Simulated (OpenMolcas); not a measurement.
**F: a chain of runs**

We compute a series of 9 runs (ROHF/def2-SVP, CASSCF(7,4)/def2-SVP, CASPT2(7,4)/def2-SVP, CASPT2[IPEA 0](7,4)/def2-SVP, SC-NEVPT2(7,4)/def2-SVP, PC-NEVPT2(7,4)/def2-SVP, MC-PDFT[tPBE](7,4)/def2-SVP, MC-PDFT[ftPBE](7,4)/def2-SVP, and more) of F. 

The calculation is run with OpenMolcas 26.06.

70 further runs of the same task are left out: 70 set aside as unsound or not needed.

## 1. A single-point energy at ROHF/def2-SVP (run 1)

step1.input

```
* F Hartree-Fock

&GATEWAY
  BasLib
  $CurrDir
  Coord
  1
  angstrom
  F        0.000000       0.000000       0.000000
  Basis
  def2-SVP
  Group
  NoSym

&SEWARD

&SCF
  UHF
  Spin
  2
  PrOrbitals
  1 2

&RASSCF
  FileOrb
  $Project.UnaOrb
  Spin
  2
  Nactel
  1 0 0
  Inactive
  4
  Ras2
  1
  OutOrbitals
  Canonical
  OrbListing
  Nothing
```

The basis set def2-SVP is read from a file made from the Basis Set Exchange's data (not shown).

Started as:

```sh
$ export MOLCAS_MEM=1860
$ pymolcas step1.input > step1.log
```

What it wrote:

```text
--- Start Module: gateway ---
[...]
--- Stop Module: gateway /rc=_RC_ALL_IS_WELL_ ---
[...]
      Basis functions           14
[...]
--- Start Module: scf ---
[...]
       Convergence after   9 Iterations
[...]
::    Total SCF energy                                -99.2840512006
[...]
      Total spin, S                                     0.5012059072
[...]
--- Stop Module: scf /rc=_RC_ALL_IS_WELL_ ---
--- Start Module: rasscf ---
[...]
      Number of active orbitals                  1
[...]
      Spin quantum number                      0.5
[...]
      Active orbitals                            1
[...]
      Number of CSFs                             1
[...]
      Number of root(s) required                 1
[...]
      Convergence after  5 iterations
[...]
      printout of CI-coefficients larger than  0.05 for root  1
      energy=     -99.280473
      conf/sym  1     Coeff  Weight
             1  u   1.00000 1.00000
      Natural orbitals and occupation numbers for root  1
      sym 1:   1.000000
      ************************************************************************************************************************
      *                                                    Final results                                                     *
[...]
::    RASSCF root number  1 Total energy:    -99.28047308
[...]
      Total electronic charge=    9.000000
      Total            charge=   -0.000000
[...]
      Dipole Moment (debye):
      Origin of the operator (angstrom)=    0.0000    0.0000    0.0000
                   X=  2.6250E-17               Y=  3.7852E-16               Z= -1.5499E-16           Total=  4.0987E-16
      Quadrupole Moment (debye*angstrom):
[...]
--- Stop Module: rasscf /rc=_RC_ALL_IS_WELL_ ---
[...]
```

Run time: 1.9 s. Hardware: 1 thread of Intel Xeon 6975P-C (Granite Rapids), shared host; peak memory 0.37 GiB.

## 2. The F atom: a single-point energy at CASSCF(7,4)/def2-SVP (run 2)

step2.input

```
* F CASSCF

&gateway
  baslib = $CurrDir
  coord
  1
  angstrom
  F        0.000000       0.000000       0.000000
  basis = def2-SVP
  group = NoSym

&seward

&rasscf
  fileorb = $CurrDir/step1.RasOrb
  spin = 2
  nactel = 7 0 0
  inactive = 1
  ras2 = 4
  orblisting = Nothing
```

The basis set def2-SVP is read from a file made from the Basis Set Exchange's data (not shown).

Run the same way, it converges to -99.28047 Eh (log not shown).

Runs 3 to 8 aren't shown in full; the table further down has their settings and results.

## 3. The F atom: a single-point energy at MRCI(7,4)/def2-SVP (run 9)

step9.input

```
&GATEWAY
 BasLib=$CurrDir
 Coord
 1
 angstrom
 F        0.000000       0.000000       0.000000
 Basis=def2-SVP
 Group=NoSym

&SEWARD

&RASSCF
 FileOrb=$CurrDir/step2.RasOrb
 Spin=2
 Nactel=7 0 0
 Inactive=1
 Ras2=4
 OrbListing=Nothing

&MOTRA
 LumOrb
 Frozen=1

&GUGA
 Electrons=7
 Spin=2
 Inactive=0
 Active=4
 CIAll=1

&MRCI
 SDCI
```

The basis set def2-SVP is read from a file made from the Basis Set Exchange's data (not shown).

Started as:

```sh
$ export MOLCAS_MEM=1860
$ pymolcas step9.input > step9.log
```

What it wrote:

```text
--- Start Module: gateway ---
[...]
--- Stop Module: gateway /rc=_RC_ALL_IS_WELL_ ---
[...]
      Basis functions           14
[...]
      Number of active orbitals                  4
[...]
      Spin quantum number                      0.5
[...]
      Active orbitals                            4
[...]
      Number of CSFs                             4
[...]
      Number of root(s) required                 1
[...]
 ###    WARNING: Problems in orbital optimization.                           ###
 ###############################################################################
  Warning: In symmetry  1, orbital p=   2 has diagonal density matrix element D(p,p) close to two. (2 - D(p,p))=  0.000000E+00
[...]
 ###    WARNING: Problems in orbital optimization.                           ###
 ###############################################################################
  Warning: In symmetry  1, orbital p=   2 has diagonal density matrix element D(p,p) close to two. (2 - D(p,p))=  4.440892E-16
[...]
      Convergence after  4 iterations
[...]
      printout of CI-coefficients larger than  0.05 for root  1
      energy=     -99.280473
      conf/sym  1111     Coeff  Weight
             1  222u   1.00000 1.00000
      Natural orbitals and occupation numbers for root  1
      sym 1:   2.000000   2.000000   2.000000   1.000000
      ************************************************************************************************************************
      *                                                    Final results                                                     *
[...]
::    RASSCF root number  1 Total energy:    -99.28047308
[...]
      Dipole Moment (debye):
      Origin of the operator (angstrom)=    0.0000    0.0000    0.0000
                   X=  2.6250E-17               Y=  3.7852E-16               Z= -1.5499E-16           Total=  4.0987E-16
      Quadrupole Moment (debye*angstrom):
[...]
      *** WARNING: Default frozen orbitals is overwritten by user input.
      *** Default values:   1
[...]
--- Start Module: guga ---
[...]
--- Stop Module: guga /rc=_RC_ALL_IS_WELL_ ---
--- Start Module: mrci ---
[...]
       (But an ACPF correction will be computed)
       USE THE DEFAULT ACPF G-VALUE GFAC=  0.28571428571428570
[...]
                      CI ENERGY:   -99.43073139
[...]
                ACPF CORRECTION:    -0.00318410
[...]
      Total electronic charge=    9.000000
      Total            charge=    0.000000
[...]
     ACPF CORRECTION:     -0.00318410
[...]
  CI State   1     Total energy:    -99.43073139     QDav:     -0.00449586     QACPF:     -0.00318410
[...]
--- Stop Module: mrci /rc=_RC_ALL_IS_WELL_ ---
[...]
```

Run time: 1.2 s. Hardware: 1 thread of Intel Xeon 6975P-C (Granite Rapids), shared host; peak memory 0.37 GiB.

## 4. All runs side by side

```
run                         level   active rule  inactive  energy (Eh)  dipole moment (D) of the reference  wall time
  1                 ROHF/def2-SVP             –         –   -99.280473                                0.00      1.9 s
  2          CASSCF(7,4)/def2-SVP  full valence         1   -99.280473                                0.00      1.5 s
  3          CASPT2(7,4)/def2-SVP  full valence         1   -99.424959                                0.00      1.4 s
  4  CASPT2[IPEA 0](7,4)/def2-SVP  full valence         1   -99.426855                                0.00      1.4 s
  5       SC-NEVPT2(7,4)/def2-SVP  full valence         1   -99.406070                                0.00      1.6 s
  6       PC-NEVPT2(7,4)/def2-SVP  full valence         1   -99.406346                                0.00      1.1 s
  7   MC-PDFT[tPBE](7,4)/def2-SVP  full valence         1   -99.530356                                0.00      1.3 s
  8  MC-PDFT[ftPBE](7,4)/def2-SVP  full valence         1   -99.561189                                0.00      1.4 s
  9            MRCI(7,4)/def2-SVP  full valence         1   -99.430731                                0.00      1.2 s
```

## 5. Outcome

```
                                     quantity         value
                  F atom, run 9: total energy  -99.43073 Eh
F atom, run 9: dipole moment (CASSCF density)        0.00 D
```

Below the ROHF energy at the same shape and in the same basis (def2-SVP): CASSCF(7,4) +0.0 mEh; CASPT2(7,4) -144.5 mEh; CASPT2[IPEA 0](7,4) -146.4 mEh; SC-NEVPT2(7,4) -125.6 mEh; PC-NEVPT2(7,4) -125.9 mEh; MRCI(7,4) -150.3 mEh. Active-space methods hold only the correlation inside their space unless a perturbation or CI step follows. All runs together took 13 s, the longest 1.9 s.
